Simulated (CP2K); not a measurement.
# C2H9AlN− ([Al(NMe2)H3]-): a first try and a second

Aim: the energy of C2H9AlN− ([Al(NMe2)H3]-) at PM6.

Program for the calculation: CP2K 2026.2.

4 further runs of the same task are left out: 1 that didn't finish, 3 set aside as unsound or not needed.

## 1. The system as given

C2H9AlN−: 13 atoms, total charge -1, spin state singlet. SMILES: `[H][Al-]([H])([H])[N](C)C`. Geometry: a GFN2-xTB relaxation, a rough one for these elements and not checked as a minimum.

Bond lengths: Al1–N2 1.861 Å, N2–C3 1.431 Å, N2–C4 1.431 Å, C3–H5 1.108 Å, C3–H6 1.089 Å, C3–H7 1.108 Å, C4–H8 1.090 Å, C4–H9 1.108 Å, C4–H10 1.108 Å, Al1–H11 1.619 Å, Al1–H12 1.620 Å, Al1–H13 1.621 Å. Some angles: Al1–N2–C3 124.3°, Al1–N2–C4 123.6°, C3–N2–C4 112.1°, N2–Al1–H11 106.6°, N2–Al1–H12 106.8°, N2–Al1–H13 110.1°, N2–C3–H5 112.3°, N2–C3–H6 108.0°, N2–C3–H7 112.6°, N2–C4–H8 108.1°.

## 2. The input as first written

Contents of molecule.xyz:

```xyz
13

Al    -0.007890    -0.012360    -1.765390
N      0.008280     0.007780     0.095470
C      1.052250    -0.552190     0.898440
C     -1.044170     0.560890     0.891540
H      1.510480     0.195830     1.574790
H      1.823450    -0.934350     0.230510
H      0.697130    -1.384190     1.538670
H     -1.788880     0.986590     0.219430
H     -1.539410    -0.197980     1.529660
H     -0.684590     1.360190     1.569240
H      1.539520    -0.030040    -2.242060
H     -0.780480     1.329460    -2.240210
H     -0.785690    -1.329620    -2.300110
```

Contents of run.inp:

```
&GLOBAL
    PROJECT run
    RUN_TYPE ENERGY
    PRINT_LEVEL MEDIUM
&END

&FORCE_EVAL
    METHOD Quickstep
    &DFT
        CHARGE -1
        ! Quickstep
        &QS
            METHOD PM6
            EPS_DEFAULT 1.0E-10
            &SE
                &COULOMB
                    CUTOFF [angstrom] 50
                    RC_RANGE [angstrom] 0
                &END
                &EXCHANGE
                    CUTOFF [angstrom] 50
                    RC_RANGE [angstrom] 0
                &END
            &END
        &END
        &POISSON
            PERIODIC NONE
            POISSON_SOLVER ANALYTIC
        &END
        &SCF
            SCF_GUESS ATOMIC
            EPS_SCF 1.0E-07
            MAX_SCF 2
            IGNORE_CONVERGENCE_FAILURE T
            &OT
                MINIMIZER DIIS
                PRECONDITIONER FULL_ALL
            &END
        &END
        ! extra output
        &PRINT
            &MOMENTS
                PERIODIC F
                REFERENCE COM
                MAX_MOMENT 1
            &END
            &MO_CUBES
                NLUMO 3
                NHOMO -1
                WRITE_CUBE F
            &END
            &HIRSHFELD OFF
            &END
        &END
    &END
    ! atoms, cell and kinds
    &SUBSYS
        &CELL
            ABC 15.6 14.7 15.9
            PERIODIC NONE
        &END
        &TOPOLOGY
            COORD_FILE_NAME molecule.xyz
            COORD_FILE_FORMAT XYZ
            &CENTER_COORDINATES
            &END
        &END
    &END
&END
```

Started as:

```sh
$ OMP_NUM_THREADS=1 cp2k.psmp -i run.inp > run.out 2>&1
```

Output:

```text
CP2K| version string:                                       CP2K version 2026.2
 CP2K| Input file name                                                   run.inp

[... 174 lines left out ...]
  Step     Update method      Time    Convergence         Total energy    Change
[... 14 lines left out ...]
  Heat of formation [kcal/mol]:                              1771.58547389072737
[... 1 line left out ...]
 *** WARNING in qs_scf.F:700 :: SCF run NOT converged ***
[... 11 lines left out ...]
 SE_DIPOLE| Dipole type                                             non-periodic
[... 1 line left out ...]
 SE_DIPOLE| Moment [Debye]         -6.46935488      -0.35844715      -3.24574317
[... 2 lines left out ...]
 *** WARNING in qs_scf_post_se.F:140 :: Printing of MO cube files not ***
[... 35 lines left out ...]
 -------------------------------------------------------------------------------
```

It took 0.3 s on 1 thread of Arm Neoverse V1, shared host.

## 3. Reading the log

The run stopped without converging.

Cause: few scf steps. Among its listed settings the sound run differs in this, and the input shows the rest: iteration cap 30 in place of 2; outer scf 5 in place of 0.

## 4. Second attempt

molecule.xyz is that of step 2.

Contents of molecule.inp:

```
&GLOBAL
   PROJECT molecule
   RUN_TYPE ENERGY
   PRINT_LEVEL MEDIUM
&END

&FORCE_EVAL
   METHOD QUICKSTEP
   &DFT
      CHARGE -1
      &QS
         METHOD PM6
         EPS_DEFAULT 1.0E-10
         &SE
            &COULOMB
               CUTOFF [angstrom] 50
               RC_RANGE [angstrom] 0
            &END
            &EXCHANGE
               CUTOFF [angstrom] 50
               RC_RANGE [angstrom] 0
            &END
         &END
      &END
      &POISSON
         PERIODIC NONE
         POISSON_SOLVER ANALYTIC
      &END
      &SCF
         SCF_GUESS ATOMIC
         EPS_SCF 1.0E-07
         MAX_SCF 30
         &OT
            MINIMIZER DIIS
            PRECONDITIONER FULL_ALL
         &END
         &OUTER_SCF
            EPS_SCF 1.0E-07
            MAX_SCF 5
         &END
      &END
      &PRINT
         &MOMENTS
            PERIODIC F
            REFERENCE COM
            MAX_MOMENT 1
         &END
         &MO_CUBES
            NLUMO 3
            NHOMO -1
            WRITE_CUBE F
         &END
         &HIRSHFELD OFF
         &END
      &END
   &END
   &SUBSYS
      &CELL
         ABC 15.6 14.7 15.9
         PERIODIC NONE
      &END
      &TOPOLOGY
         COORD_FILE_NAME molecule.xyz
         COORD_FILE_FORMAT XYZ
         &CENTER_COORDINATES
         &END
      &END
   &END
&END
```

Started as:

```sh
$ OMP_NUM_THREADS=1 cp2k.psmp -i molecule.inp > molecule.out 2>&1
```

Output:

```text
CP2K| version string:                                       CP2K version 2026.2
[...]
 GLOBAL| Method name                                                        CP2K
[...]
 GLOBAL| Run type                                                         ENERGY
[...]
                             - Atoms:                                         13
[...]
                             - Spherical basis functions:                     30
[...]
 Number of electrons:                                                         26
[...]
     1 OT DIIS     0.15E+00    0.0     0.28246899       -16.0410013150 -1.60E+01
[...]
    10 OT DIIS     0.15E+00    0.0     0.00000006       -21.8838522044 -6.39E-13
  *** SCF run converged in    10 steps ***
  Core-core repulsion energy [eV]:                           1634.15033585686069
  Core Hamiltonian energy [eV]:                              -953.73893881632409
  Two-electron integral energy [eV]:                        -2551.80259926680765
  Electronic energy [eV]:                                   -2229.64023844972780
  Total energy [eV]:                                         -595.48990259286700
  Atomic reference energy [eV]:                               598.14159705702616
  Heat of formation [kcal/mol]:                                61.14953187119097
[...]
 SE_DIPOLE| Moment [Debye]         -0.02338898      -0.02082774      -5.19380863
 SE_DIPOLE| Derivative [a.u.]       0.00000000       0.00000000       0.00000000
 *** WARNING in qs_scf_post_se.F:140 :: Printing of MO cube files not ***
 *** implemented for Semi-Empirical method.                           ***
 ENERGY| Total FORCE_EVAL ( QS ) energy [hartree]            -21.883852204355641
[...]
```

Run time: 0.6 s. Hardware: 1 thread of Arm Neoverse V1, shared host.

## 5. Outcome

Level: PM6.

```
         quantity          value
     total energy   -21.88385 Eh
heat of formation  61.1 kcal/mol
```
